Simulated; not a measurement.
# NiSn3: magnetic order and moments, part 2 of 2

The task, for NiSn3: find which magnetic order is lowest, then follow the energy without spin against volume.

DFT PBE, scalar-relativistic, plane waves, PAW.

### 5 V/V0 = 1.06, start: no spin polarisation

The input, input.yaml:

```yaml
crystal:
  lattice:
    - [0.0, 3.6395272939, 3.6395272939]
    - [3.6395272939, 0.0, 3.6395272939]
    - [3.6395272939, 3.6395272939, 0.0]
  atoms:
    - { symbol: Sn, position: [0.25, 0.25, 0.25] }
    - { symbol: Sn, position: [0.75, 0.75, 0.75] }
    - { symbol: Sn, position: [0.5, 0.5, 0.5] }
    - { symbol: Ni, position: [0.0, 0.0, 0.0] }
basis:
  ecutwfc: 420
kpoints:
  mp_grid: { grid: [10, 10, 10] }
hamiltonian:
  xc: pbe
scf:
  occupations: { method: gaussian, width: 0.1 }
  lower_state_search: "off"
output:
  forces: true
  stress: true
  eigenvalues: true
```

On the command line:

```console
> dft run input.yaml --threads 1 --pin off --max-ram 2560MiB --backend cpu --events-out ev --progress --plain --runs-dir out
```

The log of the run (excerpt; [...] marks lines left out):

```text
Warning: RAYON_NUM_THREADS=1 ignored (pool sized by the plan → 1); use --threads N
[...]
Pseudopotentials: kind: paw
Pseudopotential: Sn, paw, valence charge 14, recommended cutoff 420 eV (normal), Sn.paw
Pseudopotential: Ni, paw, valence charge 18, recommended cutoff 420 eV (normal), Ni.paw
Functional definition: PBE
[...]
Crystal: 4 atoms, lattice volume = 96.420 Å³
Basis set: ecut = 420 eV, 1893 PW (Γ), exchange–correlation on 72×72×72 points (8 copies of the dense FFT grid, shifted against one another)
Bands: 36, of which v1, the nominal top of the filled ones, is band 30 counted from 1 (29 counted from 0)
Symmetry: 48 space group operations
Space group: Fm-3m (ITA 225), of the structure as read, at distance tolerance 4.6e-5 Å
k-points: 47 of 1000
[...]
SCF iter   1: F=—  HF=-23911.119701 eV  |F-HF|=—  |Δ(HF+E_count)|=         —  Δρ=1.80e-3  dr2=3.70e-3  ethr=1.77e-3  ⟨swp⟩=6.5  Hψ=6947  notcnv=0
[...]
SCF iter   6: F=-23911.119791 eV  HF=-23911.119791 eV  |F-HF|=3.89e-8  |Δ(HF+E_count)|=   7.98e-8  Δρ=1.09e-5  dr2=9.74e-8  ethr=1.67e-10  ⟨swp⟩=8.8  Hψ=8437  notcnv=0
[...]
SCF converged after 6 iterations
Free energy (F): -23911.119791 eV
[...]
E sigma→0 (E₀):  -23911.114505 eV
Entropy (-TS):   -0.010572 eV (-2.643 meV/atom)
Fermi energy:    11.048209 eV
[...]
--- Forces (eV/Å), atoms counted from 1 ---
  atom   1  Sn     0.00000000    -0.00000000     0.00000000
  atom   2  Sn     0.00000000     0.00000000    -0.00000000
  atom   3  Sn     0.00000000    -0.00000000    -0.00000000
  atom   4  Ni     0.00000000    -0.00000000    -0.00000000
[...]
--- Stress (GPa, compression-positive) ---
       -3.190909      -0.000000       0.000000
        0.000000      -3.190909       0.000000
       -0.000000       0.000000      -3.190909
  P = ⅓ Tr σ = -3.1909 GPa (-31.909 kbar)
--- Band table (eV; the first three rows and the last of 47) ---
[...]
```

It took 14 s on 1 thread of Intel Xeon at 2.50GHz (Skylake/Cascade Lake), shared host; peak memory 0.46 GiB.

Result: -5977.7786 eV/atom at zero smearing, pressure -3.19 GPa and no gap on the mesh.

### 6 V/V0 = 1.12, start: no spin polarisation

Changes to input.yaml since step 5:

```diff
@@ -2,5 +2,5 @@
   lattice:
-    - [0.0, 3.6395272939, 3.6395272939]
-    - [3.6395272939, 0.0, 3.6395272939]
-    - [3.6395272939, 3.6395272939, 0.0]
+    - [0.0, 3.7069412215, 3.7069412215]
+    - [3.7069412215, 0.0, 3.7069412215]
+    - [3.7069412215, 3.7069412215, 0.0]
   atoms:
```

On the command line:

```console
> dft run input.yaml --threads 1 --pin off --max-ram 2560MiB --backend cpu --events-out ev --progress --plain --runs-dir out
```

The log of the run (excerpt; [...] marks lines left out):

```text
Warning: RAYON_NUM_THREADS=1 ignored (pool sized by the plan → 1); use --threads N
[...]
[... 4 set-up lines as earlier in the session ...]
[...]
Crystal: 4 atoms, lattice volume = 101.877 Å³
Basis set: ecut = 420 eV, 1989 PW (Γ), exchange–correlation on 72×72×72 points (8 copies of the dense FFT grid, shifted against one another)
Bands: 36, of which v1, the nominal top of the filled ones, is band 30 counted from 1 (29 counted from 0)
[... 1 set-up line as earlier in the session ...]
Space group: Fm-3m (ITA 225), of the structure as read, at distance tolerance 4.7e-5 Å
k-points: 47 of 1000
[...]
SCF iter   1: F=—  HF=-23910.970295 eV  |F-HF|=—  |Δ(HF+E_count)|=         —  Δρ=1.67e-3  dr2=4.69e-3  ethr=1.77e-3  ⟨swp⟩=6.5  Hψ=6871  notcnv=0
[...]
SCF iter   8: F=-23910.970351 eV  HF=-23910.970351 eV  |F-HF|=2.19e-8  |Δ(HF+E_count)|=   5.82e-8  Δρ=5.73e-6  dr2=2.40e-8  ethr=1.67e-10  ⟨swp⟩=7.1  Hψ=7408  notcnv=0
[...]
SCF converged after 8 iterations
Free energy (F): -23910.970351 eV
[...]
E sigma→0 (E₀):  -23910.965209 eV
Entropy (-TS):   -0.010285 eV (-2.571 meV/atom)
Fermi energy:    10.240057 eV
[...]
--- Forces (eV/Å), atoms counted from 1 ---
  atom   1  Sn    -0.00000000     0.00000000    -0.00000000
  atom   2  Sn     0.00000000     0.00000000    -0.00000000
  atom   3  Sn     0.00000000     0.00000000     0.00000000
  atom   4  Ni     0.00000000    -0.00000000    -0.00000000
[...]
--- Stress (GPa, compression-positive) ---
       -5.453541      -0.000000       0.000000
       -0.000000      -5.453541      -0.000000
        0.000000       0.000000      -5.453541
  P = ⅓ Tr σ = -5.4535 GPa (-54.535 kbar)
--- Band table (eV; the first three rows and the last of 47) ---
[...]
```

It took 17 s on 1 thread of Intel Xeon at 2.50GHz (Skylake/Cascade Lake), shared host; peak memory 0.46 GiB.

Result: -5977.7413 eV/atom at zero smearing, pressure -5.45 GPa and no gap on the mesh.

### 7 V/V0 = 1.2, start: no spin polarisation

Changes to input.yaml since step 6:

```diff
@@ -2,5 +2,5 @@
   lattice:
-    - [0.0, 3.7069412215, 3.7069412215]
-    - [3.7069412215, 0.0, 3.7069412215]
-    - [3.7069412215, 3.7069412215, 0.0]
+    - [0.0, 3.7931799028, 3.7931799028]
+    - [3.7931799028, 0.0, 3.7931799028]
+    - [3.7931799028, 3.7931799028, 0.0]
   atoms:
```

On the command line:

```console
> dft run input.yaml --threads 1 --pin off --max-ram 2560MiB --backend cpu --events-out ev --progress --plain --runs-dir out
```

The log of the run (excerpt; [...] marks lines left out):

```text
Warning: RAYON_NUM_THREADS=1 ignored (pool sized by the plan → 1); use --threads N
[...]
[... 4 set-up lines as earlier in the session ...]
[...]
Crystal: 4 atoms, lattice volume = 109.154 Å³
Basis set: ecut = 420 eV, 2109 PW (Γ), exchange–correlation on 72×72×72 points (8 copies of the dense FFT grid, shifted against one another)
Bands: 36, of which v1, the nominal top of the filled ones, is band 30 counted from 1 (29 counted from 0)
[... 1 set-up line as earlier in the session ...]
Space group: Fm-3m (ITA 225), of the structure as read, at distance tolerance 4.8e-5 Å
k-points: 47 of 1000
[...]
SCF iter   1: F=—  HF=-23910.673458 eV  |F-HF|=—  |Δ(HF+E_count)|=         —  Δρ=1.35e-3  dr2=4.59e-3  ethr=1.77e-3  ⟨swp⟩=6.5  Hψ=6844  notcnv=0
[...]
SCF iter   8: F=-23910.673536 eV  HF=-23910.673536 eV  |F-HF|=5.82e-11  |Δ(HF+E_count)|=   3.72e-8  Δρ=1.39e-6  dr2=2.64e-9  ethr=1.67e-10  ⟨swp⟩=7.0  Hψ=7577  notcnv=0
[...]
SCF converged after 8 iterations
Free energy (F): -23910.673536 eV
[...]
E sigma→0 (E₀):  -23910.668308 eV
Entropy (-TS):   -0.010458 eV (-2.614 meV/atom)
Fermi energy:    9.289919 eV
[...]
--- Forces (eV/Å), atoms counted from 1 ---
  atom   1  Sn     0.00000000    -0.00000000     0.00000000
  atom   2  Sn     0.00000000    -0.00000000    -0.00000000
  atom   3  Sn     0.00000000    -0.00000000    -0.00000000
  atom   4  Ni     0.00000000    -0.00000000     0.00000000
[...]
--- Stress (GPa, compression-positive) ---
       -7.455966       0.000000       0.000000
       -0.000000      -7.455966      -0.000000
       -0.000000       0.000000      -7.455966
  P = ⅓ Tr σ = -7.4560 GPa (-74.560 kbar)
--- Band table (eV; the first three rows and the last of 47) ---
[...]
```

Run time: 16 s. Hardware: 1 thread of Intel Xeon at 2.50GHz (Skylake/Cascade Lake), shared host; peak memory 0.47 GiB.

Result: -5977.6671 eV/atom at zero smearing, pressure -7.46 GPa and no gap on the mesh.

### 8 V/V0 = 1.3, start: no spin polarisation

Changes to input.yaml since step 7:

```diff
@@ -2,5 +2,5 @@
   lattice:
-    - [0.0, 3.7931799028, 3.7931799028]
-    - [3.7931799028, 0.0, 3.7931799028]
-    - [3.7931799028, 3.7931799028, 0.0]
+    - [0.0, 3.8957475808, 3.8957475808]
+    - [3.8957475808, 0.0, 3.8957475808]
+    - [3.8957475808, 3.8957475808, 0.0]
   atoms:
```

On the command line:

```console
> dft run input.yaml --threads 1 --pin off --max-ram 2560MiB --backend cpu --events-out ev --progress --plain --runs-dir out
```

The log of the run (excerpt; [...] marks lines left out):

```text
Warning: RAYON_NUM_THREADS=1 ignored (pool sized by the plan → 1); use --threads N
[...]
[... 4 set-up lines as earlier in the session ...]
[...]
Crystal: 4 atoms, lattice volume = 118.250 Å³
Basis set: ecut = 420 eV, 2277 PW (Γ), exchange–correlation on 80×80×80 points (8 copies of the dense FFT grid, shifted against one another)
Bands: 36, of which v1, the nominal top of the filled ones, is band 30 counted from 1 (29 counted from 0)
[... 1 set-up line as earlier in the session ...]
Space group: Fm-3m (ITA 225), of the structure as read, at distance tolerance 4.9e-5 Å
k-points: 47 of 1000
[...]
SCF iter   1: F=—  HF=-23910.205182 eV  |F-HF|=—  |Δ(HF+E_count)|=         —  Δρ=1.13e-3  dr2=2.48e-3  ethr=1.77e-3  ⟨swp⟩=6.4  Hψ=6814  notcnv=0
[...]
SCF iter   8: F=-23910.205570 eV  HF=-23910.205570 eV  |F-HF|=1.33e-8  |Δ(HF+E_count)|=   5.53e-9  Δρ=3.53e-6  dr2=1.40e-8  ethr=1.67e-10  ⟨swp⟩=7.2  Hψ=6322  notcnv=0
[...]
SCF converged after 8 iterations
Free energy (F): -23910.205570 eV
[...]
E sigma→0 (E₀):  -23910.199682 eV
Entropy (-TS):   -0.011776 eV (-2.944 meV/atom)
Fermi energy:    8.262602 eV
[...]
--- Forces (eV/Å), atoms counted from 1 ---
  atom   1  Sn    -0.00000000     0.00000000     0.00000000
  atom   2  Sn    -0.00000000    -0.00000000    -0.00000000
  atom   3  Sn     0.00000000    -0.00000000     0.00000000
  atom   4  Ni    -0.00000000     0.00000000     0.00000000
[...]
--- Stress (GPa, compression-positive) ---
       -8.868264      -0.000000      -0.000000
        0.000000      -8.868264      -0.000000
        0.000000      -0.000000      -8.868264
  P = ⅓ Tr σ = -8.8683 GPa (-88.683 kbar)
--- Band table (eV; the first three rows and the last of 47) ---
[...]
```

It took 19 s on 1 thread of Intel Xeon at 2.50GHz (Skylake/Cascade Lake), shared host; peak memory 0.49 GiB.

Result: -5977.5499 eV/atom at zero smearing, pressure -8.87 GPa and no gap on the mesh.

### 9 Summary: the volume

The cell is scaled evenly at fixed fractional positions; V0 is the volume of the base cell. Start: no spin polarisation.

```
V/V0  energy above the lowest (meV/atom)  pressure (GPa)
1.06                                0.00            -3.2
1.12                                37.3            -5.5
1.20                                 112            -7.5
1.30                                 229            -8.9
```

### 10 What came out

What follows sums up all 2 parts.

```
                                  quantity                                      value
                            magnetic state  non-magnetic from all starts in the table
lowest point, start “no spin polarisation”                                V/V0 = 1.06
```

In words: No start in the table keeps a moment. For the start “no spin polarisation” the lowest point lies at V/V0 = 1.06, the smallest volume tried; all points are expanded cells, and the minimum lies below them. 
